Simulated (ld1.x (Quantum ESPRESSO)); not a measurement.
**Sm: generating and testing an ultrasoft potential**

Task: generate the file, and judge it by its errors in other configurations, its logarithmic derivatives, its ghosts and its cutoff.

Method: ld1.x (Quantum ESPRESSO) 7.5, PBEsol, scalar-relativistic.

**1. The atom and the settings**

Typed settings, in words:

```json
{
 "element": "samarium (Sm, Z = 62)",
 "type": "ultrasoft",
 "frozen core": "[Kr] 4d10",
 "valence charge": "16",
 "reference configuration": "4f5 5s2 5p6 5d1 6s2 6p0",
 "partial waves": "5s (bound): rcut 1.75, rcutus 1.95 bohr; 6s (bound): rcut 1.75, rcutus 1.95 bohr; 5p (bound): rcut 2.25, rcutus 3.00 bohr; 6p (bound, empty): rcut 2.25, rcutus 3.00 bohr; 5d (bound): rcut 2.25, rcutus 2.90 bohr; 5d channel at 1.55 Ry: rcut 2.25, rcutus 2.90 bohr; 4f (bound): rcut 1.05, rcutus 1.20 bohr; 4f channel at 2.2 Ry: rcut 1.05, rcutus 1.20 bohr",
 "local potential": "all-electron potential smoothed inside 2.90 bohr (lloc = -1)",
 "core correction": "not asked for",
 "augmentation charge": "PSQ, radius 1.00 bohr"
}
```

The outer shells as boxes (Hund's rule for the drawing; the calculation is spin-unpolarised):

```
[Kr] core
4d [↑↓][↑↓][↑↓][↑↓][↑↓]
4f [↑ ][↑ ][↑ ][↑ ][↑ ][  ][  ]
5s [↑↓]
5p [↑↓][↑↓][↑↓]
5d [↑ ][  ][  ][  ][  ]
6s [↑↓]
6p [  ][  ][  ]
```

**2. The generation run**

Sm.in

```
 &input
   title='Sm', zed=62., rel=1, dft='PBESOL', iswitch=3,
   config='[Xe] 4f5 5d1 6s2 6p0',
   nld=4, rlderiv=3.25, eminld=-5.0, emaxld=5.0, deld=0.02
 /
 &inputp
   pseudotype=3, tm=.true., lloc=-1, rcloc=2.90,
   nlcc=.false.,
   which_augfun='PSQ', rmatch_augfun=1.00,
   file_pseudopw='Sm.UPF', file_wfcaegen='ae.wfc', file_wfcncgen='nc.wfc', file_beta='beta', file_chi='chi', file_wfcusgen='us.wfc'
 /
8
5S  1  0   2.00   0.00  1.75  1.95  0.0
6S  2  0   2.00   0.00  1.75  1.95  0.0
5P  2  1   6.00   0.00  2.25  3.00  0.0
6P  3  1   0.00   0.00  2.25  3.00  0.0
5D  3  2   1.00   0.00  2.25  2.90  0.0
5D  3  2   0.00   1.55  2.25  2.90  0.0
4F  4  3   5.00   0.00  1.05  1.20  0.0
4F  4  3   0.00   2.20  1.05  1.20  0.0
 &test
   configts(1)='4f5 5s2 5p6 5d1 6s2 6p0'
 /
```

The run is started by

```console
$ ld1.x < Sm.in > Sm.out
```

What the program wrote to Sm.out (without the banner and most projector matrices):

```text
     Program LD1 v.7.5
     --------------------------- All-electron run ----------------------------

     Sm
     scalar relativistic calculation

     atomic number is 62.00
     dft =PBESOL   lsd =0 sic =0 latt =0  beta=0.20 tr2=1.0E-14
     Exchange-correlation= PBESOL
                           (   1   4  10   8   0   0   0)
     mesh =1259 r(mesh) =  99.27220 a.u. xmin = -7.00 dx = 0.01250
     1 Ry =  13.60569312 eV, c = 137.03599908

     n l     nl                  e(Ry)          e(Ha)          e(eV)
     1 0     1S 1( 2.00)     -3429.9126     -1714.9563    -46666.3387
     2 0     2S 1( 2.00)      -560.9194      -280.4597     -7631.6973
     2 1     2P 1( 6.00)      -500.4552      -250.2276     -6809.0402
     3 0     3S 1( 2.00)      -123.3242       -61.6621     -1677.9112
     3 1     3P 1( 6.00)      -104.4265       -52.2132     -1420.7947
     4 0     4S 1( 2.00)       -24.8981       -12.4491      -338.7562
     4 1     4P 1( 6.00)       -18.6764        -9.3382      -254.1057
     3 2     3D 1(10.00)       -78.8306       -39.4153     -1072.5451
     5 0     5S 1( 2.00)        -3.4353        -1.7177       -46.7401
     5 1     5P 1( 6.00)        -1.9112        -0.9556       -26.0037
     4 2     4D 1(10.00)        -9.9470        -4.9735      -135.3354
     4 3     4F 1( 5.00)        -0.5878        -0.2939        -7.9979
     5 2     5D 1( 1.00)        -0.2029        -0.1015        -2.7610
     6 0     6S 1( 2.00)        -0.2954        -0.1477        -4.0185
     6 1     6P 1( 0.00)        -0.0970        -0.0485        -1.3195

     final scf error:  4.5E-15 reached in  31 iterations

     Etot =  -20846.855381 Ry,  -10423.427690 Ha, -283635.916891 eV

     Ekin =   22284.261928 Ry,   11142.130964 Ha,  303192.829260 eV
     Encl =  -50732.358812 Ry,  -25366.179406 Ha, -690248.905396 eV
     Eh   =    8063.664800 Ry,    4031.832400 Ha,  109711.748715 eV
     Exc  =    -462.423297 Ry,    -231.211648 Ha,   -6291.589471 eV

     normalization and overlap integrals

     s(1S/1S) =  1.000000  <r> =   0.0227  <r2> =    0.0007  r(max) =   0.0144
     s(2S/2S) =  1.000000  <r> =   0.0970  <r2> =    0.0111  r(max) =   0.0819
     s(2P/2P) =  1.000000  <r> =   0.0855  <r2> =    0.0089  r(max) =   0.0662
     s(3S/3S) =  1.000000  <r> =   0.2551  <r2> =    0.0743  r(max) =   0.2341
     s(3P/3P) =  1.000000  <r> =   0.2534  <r2> =    0.0744  r(max) =   0.2283
     s(4S/4S) =  1.000000  <r> =   0.5785  <r2> =    0.3776  r(max) =   0.5408
     s(4P/4P) =  1.000000  <r> =   0.6121  <r2> =    0.4260  r(max) =   0.5615
     s(3D/3D) =  1.000000  <r> =   0.2311  <r2> =    0.0628  r(max) =   0.1869
     s(5S/5S) =  1.000000  <r> =   1.3867  <r2> =    2.1625  r(max) =   1.2497
     s(5P/5P) =  1.000000  <r> =   1.6187  <r2> =    2.9765  r(max) =   1.4160
     s(4D/4D) =  1.000000  <r> =   0.6677  <r2> =    0.5171  r(max) =   0.5830
     s(4F/4F) =  1.000000  <r> =   0.9248  <r2> =    1.1278  r(max) =   0.6052
     s(5D/5D) =  1.000000  <r> =   2.8534  <r2> =    9.9998  r(max) =   2.0095
     s(6S/6S) =  1.000000  <r> =   4.0788  <r2> =   18.8720  r(max) =   3.4829
     s(6P/6P) =  1.000000  <r> =   5.6568  <r2> =   36.8990  r(max) =   4.6430

     ------------------------ End of All-electron run ------------------------

     --------------------- Generating US pseudopotential ---------------------

      Generating local potential from pseudized AE potential:
      Matching radius rcloc =   2.9000

      Local pseudo, rcloc= 2.924 Estimated cut-off energy=     2.87 Ry
      Wfc-us  5S rcutus= 1.960  Estimated cut-off energy=    13.89 Ry
      Wfc-us  6S rcutus= 1.960  Estimated cut-off energy=    26.55 Ry
      Wfc-us  5P rcutus= 2.998  Estimated cut-off energy=     9.78 Ry
      Wfc-us  6P rcutus= 2.998  Estimated cut-off energy=    18.34 Ry
      Wfc-us  5D rcutus= 2.924  Estimated cut-off energy=    13.39 Ry
      Wfc-us  5D rcutus= 2.924  Estimated cut-off energy=    24.70 Ry
      Wfc-us  4F rcutus= 1.189  Estimated cut-off energy=   111.59 Ry
      Wfc-us  4F rcutus= 1.189  Estimated cut-off energy=   166.98 Ry

     Q pseudized with Bessel functions
     Expected ecutrho=     583.4311 due to l1=  0   l2=  1

     ------------------- End of pseudopotential generation -------------------

     [... the all-electron block is printed once more ...]


     Computing logarithmic derivative in   3.25156
     Computing logarithmic derivative in   3.25156
     Computing the partial wave expansion
     R is outside the sphere for l=    0 j= 0.00
     R is outside the sphere for l=    0 j= 0.00
     R is outside the sphere for l=    1 j= 0.00
     R is outside the sphere for l=    1 j= 0.00
     R is outside the sphere for l=    2 j= 0.00
     R is outside the sphere for l=    2 j= 0.00
     R is outside the sphere for l=    3 j= 0.00
     R is outside the sphere for l=    3 j= 0.00

     ---------------------- Testing the pseudopotential ----------------------

     Sm
     scalar relativistic calculation

     atomic number is 62.00   valence charge is 16.00
     dft =PBESOL   lsd =0 sic =0 latt =0  beta=0.20 tr2=1.0E-14
     mesh =1259 r(mesh) =  99.27220 xmin = -7.00 dx = 0.01250

     n l     nl             e AE (Ry)        e PS (Ry)    De AE-PS (Ry)
     4 3     4F   1( 5.00)       -0.58784       -0.58779       -0.00004
     1 0     5S   1( 2.00)       -3.43534       -3.43531       -0.00003
     2 1     5P   1( 6.00)       -1.91123       -1.91121       -0.00003
     3 2     5D   1( 1.00)       -0.20293       -0.20292       -0.00001
     2 0     6S   1( 2.00)       -0.29536       -0.29535       -0.00000
     3 1     6P   1( 0.00)       -0.09698       -0.09698       -0.00000

     eps = 7.0E-15  iter =  7

     Etot =  -20846.855381 Ry,  -10423.427690 Ha, -283635.916891 eV
     Etotps =  -163.248877 Ry,     -81.624439 Ha,   -2221.114128 eV

     Ekin =      64.017814 Ry,      32.008907 Ha,     871.006729 eV
     Encl =    -321.190145 Ry,    -160.595073 Ha,   -4370.014552 eV
     Ehrt =     146.811742 Ry,      73.405871 Ha,    1997.475504 eV
     Ecxc =     -18.338416 Ry,      -9.169208 Ha,    -249.506863 eV
     Epseu=     -34.549871 Ry,     -17.274936 Ha,    -470.074945 eV

     ---------------------- End of pseudopotential test ----------------------
```

It took 1.8 s on 1 thread of Neoverse-V1, shared host. This counts the later configuration tests of the new file too.

All-electron and pseudo partial waves u(r) = r·R(r), from the program's wave files:

```tsv
r (bohr)	6s AE	6s PS	4f AE	4f PS
0.150	-0.0838	-0.1290	0.1805	0.0050
0.300	0.0224	-0.2443	0.6521	0.0674
0.450	0.1632	-0.3344	0.9609	0.2569
0.600	0.0724	-0.3914	1.0465	0.5422
0.750	-0.0905	-0.4120	1.0017	0.7826
0.900	-0.2119	-0.3975	0.9034	0.8595
1.050	-0.2616	-0.3526	0.7918	0.7914
1.200	-0.2478	-0.2843	0.6841	0.6841
1.350	-0.1896	-0.1999	0.5866	0.5866
1.500	-0.1056	-0.1064	0.5010	0.5010
1.650	-0.0103	-0.0095	0.4271	0.4271
1.800	0.0862	0.0864	0.3639	0.3639
1.950	0.1773	0.1773	0.3102	0.3102
2.100	0.2595	0.2595	0.2647	0.2647
2.250	0.3312	0.3312	0.2262	0.2262
2.400	0.3917	0.3917	0.1937	0.1937
2.550	0.4416	0.4416	0.1662	0.1662
2.700	0.4814	0.4814	0.1430	0.1430
2.850	0.5122	0.5122	0.1233	0.1233
3.000	0.5348	0.5348	0.1066	0.1066
3.150	0.5504	0.5504	0.0924	0.0924
3.300	0.5595	0.5595	0.0803	0.0803
3.450	0.5632	0.5632	0.0698	0.0698
3.600	0.5622	0.5622	0.0609	0.0609
3.750	0.5571	0.5571	0.0531	0.0531
3.900	0.5485	0.5485	0.0465	0.0465
```

**3. Testing the new file in other configurations**

Sm.test.in

```
 &input
   title='Sm', zed=62., rel=1, dft='PBESOL', iswitch=2,
   config='[Xe] 4f5 5d1 6s2 6p0'
 /
 &test
   file_pseudo='Sm.UPF', nconf=8,
   configts(1)='4f5 5s2 5p6 5d1 6s2 6p0',
   configts(2)='4f6 5s2 5p6 5d0 6s2 6p0',
   configts(3)='4f6 5s2 5p6 5d0 6s1 6p0',
   configts(4)='4f6 5s2 5p6 5d0 6s0 6p0',
   configts(5)='4f6 5s2 5p6 5d1 6s0 6p0',
   configts(6)='4f7 5s2 5p6 5d0 6s0 6p0',
   configts(7)='4f5 5s2 5p6 5d0 6s2 6p0',
   configts(8)='4f5 5s2 5p6 5d0 6s0 6p0'
 /
```

The run is started by

```console
$ ld1.x < Sm.test.in > Sm.test.out
```

Sm.test.out, the pseudopotential blocks:

```text
     ---------------------- Testing the pseudopotential ----------------------

     Sm
     scalar relativistic calculation

     atomic number is 62.00   valence charge is 16.00
     dft =PBESOL   lsd =0 sic =0 latt =0  beta=0.20 tr2=1.0E-14
     mesh =1259 r(mesh) =  99.27220 xmin = -7.00 dx = 0.01250

     n l     nl             e AE (Ry)        e PS (Ry)    De AE-PS (Ry)
     4 3     4F   1( 5.00)       -0.58784       -0.58779       -0.00004
     1 0     5S   1( 2.00)       -3.43534       -3.43531       -0.00003
     2 1     5P   1( 6.00)       -1.91123       -1.91121       -0.00003
     3 2     5D   1( 1.00)       -0.20293       -0.20292       -0.00001
     2 0     6S   1( 2.00)       -0.29536       -0.29535       -0.00000
     3 1     6P   1( 0.00)       -0.09698       -0.09698       -0.00000

     eps = 1.0E-14  iter =  7

     Etot =  -20846.855381 Ry,  -10423.427690 Ha, -283635.916892 eV
     Etotps =  -163.248877 Ry,     -81.624439 Ha,   -2221.114123 eV

     Ekin =      64.017814 Ry,      32.008907 Ha,     871.006733 eV
     Encl =    -321.190145 Ry,    -160.595073 Ha,   -4370.014552 eV
     Ehrt =     146.811742 Ry,      73.405871 Ha,    1997.475503 eV
     Ecxc =     -18.338416 Ry,      -9.169208 Ha,    -249.506862 eV
     Epseu=     -34.549871 Ry,     -17.274936 Ha,    -470.074945 eV

     ---------------------- End of pseudopotential test ----------------------
```

7 tests gave no usable energy difference (4f6 5s2 5p6 5d0 6s2 6p0; 4f6 5s2 5p6 5d0 6s1 6p0; 4f6 5s2 5p6 5d0 6s0 6p0; 4f6 5s2 5p6 5d1 6s0 6p0; others); the test run stopped with "negative rho".

**4. Scattering by logarithmic derivatives**

Taken from the files of the generation run. The phase is arctan(r·u′/u) with u = r·R, unwrapped, with energies in Ry. A pole is an energy at which the radial function vanishes at the test radius. The pseudo phase is shifted by a multiple of π to meet the all-electron one at the reference energy. Levels narrower than the energy grid can be missing from the poles. The last column is the largest difference on the grid between −1 and +1 Ry.

| channel | radius (bohr) | reference (Ry) | poles AE | poles PS | window around the reference with phases within 0.05 rad (Ry) | largest difference near zero (rad) |
| --- | --- | --- | --- | --- | --- | --- |
| s | 3.25 | -0.30 | -3.41, 1.65 | -3.41, 1.61 | below 3.3 | 0.002 |
| p | 3.25 | -0.10 | -1.83, 2.73 | -1.83, 1.53 | below 0.3 | 0.241 |
| d | 3.25 | -0.20 | 0.31, 4.69 | 0.30, 4.10 | below 2.3 | 0.002 |
| f | 3.25 | -0.59 | -0.57, 2.70 | -0.57, 2.70 | below 4.3 | 0.006 |

Phases (rad) along the scan:

```tsv
E (Ry)	p AE	p PS	s AE	s PS
-5.00	1.423	1.420	1.418	1.418
-4.48	1.413	1.409	1.406	1.406
-3.96	1.400	1.396	1.386	1.386
-3.44	1.383	1.378	-1.292	-1.291
-2.92	1.355	1.350	-1.761	-1.761
-2.40	1.293	1.285	-1.796	-1.796
-1.88	-1.460	-1.461	-1.842	-1.842
-1.36	-1.778	-1.783	-1.919	-1.919
-0.84	-1.866	-1.871	-2.091	-2.091
-0.32	-2.003	-2.004	-2.742	-2.742
0.20	-2.384	-2.396	-4.135	-4.136
0.72	-3.686	-3.926	-4.521	-4.522
1.24	-4.378	-4.576	-4.652	-4.655
1.76	-4.571	-4.799	-4.726	-4.731
2.28	-4.661	-5.032	-4.783	-4.792
2.80	-4.719	-5.699	-4.841	-4.861
3.32	-4.766	-7.078	-4.922	-4.976
3.84	-4.815	-7.487	-5.083	-5.330
4.36	-4.879	-7.624	-5.668	-6.999
4.88	-4.993	-7.693	-7.160	-7.585
```

**5. Plane-wave convergence, by spherical Bessel functions**

This step uses the generator's waves and projectors in a separate script. Basis: spherical Bessel functions vanishing at 20 bohr, q² up to the cutoff; potential fixed at the reference.

All-electron valence levels (Ry): 5s -3.4353, 6s -0.2954, 5p -1.9112, 6p -0.0970, 5d -0.2029, 4f -0.5878. The lowest levels of each channel (Ry) by cutoff; the last column sums, over occupied levels, occupation times the distance from the level at 400 Ry. A positive value at high cutoff is not a bound level.

```tsv
cutoff (Ry)	s #1	s #2	p #1	p #2	d #1	f #1	Σ f·Δε (mRy)
8	-3.3968	-0.2878	-1.9097	-0.0690	-0.1977	0.0962	3528.1
18	-3.4351	-0.2953	-1.9112	-0.0966	-0.2030	0.0962	3421.6
30	-3.4353	-0.2955	-1.9112	-0.0970	-0.2031	0.0961	3420.1
50	-3.4354	-0.2955	-1.9113	-0.0970	-0.2031	-0.1418	2230.7
70	-3.4354	-0.2955	-1.9113	-0.0970	-0.2031	-0.5092	393.3
110	-3.4354	-0.2955	-1.9113	-0.0970	-0.2031	-0.5858	10.5
120	-3.4354	-0.2955	-1.9113	-0.0970	-0.2031	-0.5861	8.9
160	-3.4354	-0.2955	-1.9113	-0.0970	-0.2031	-0.5877	1.1
200	-3.4354	-0.2955	-1.9113	-0.0970	-0.2031	-0.5877	0.7
260	-3.4354	-0.2955	-1.9113	-0.0970	-0.2031	-0.5879	0.2
400	-3.4354	-0.2955	-1.9113	-0.0970	-0.2031	-0.5879	0.0
```

The sum stays within 10 mRy from 120 Ry and within 1 mRy from 200 Ry. The sum leaves out empty levels, which can need more. Ghost test: no level below the all-electron spectrum of its channel (s, p, d, f tested).

**6. What came out**

| quantity | value |
| --- | --- |
| cutoffs for 10 and 1 mRy, occupied levels | 120 Ry and 200 Ry |
| bound ghosts | none found |
| configuration tests | no usable energy difference |
| largest phase difference near zero energy, channels read | 0.241 rad |
| lowest eigenvalue of the overlap (Bessel basis) | 0.053 (p) |
| density cutoff estimated by the generator | 583 Ry |

What this shows: The test run broke off, so later configurations gave nothing; no test gave an energy difference. It counts as hard, with 120 Ry needed at the looser tolerance. The slowest occupied level is 4f: taken alone it needs 140 Ry to come within 1 mRy, against 15 Ry for 6s. It is free of bound ghosts as far as tested. Of the channels read, p scatters worst near zero energy, by up to 0.24 rad. In the p channel the atom's pole at 2.73 Ry sits lower, at 1.53 Ry, in the pseudo curve. All of this concerns the isolated atom, not yet a solid.
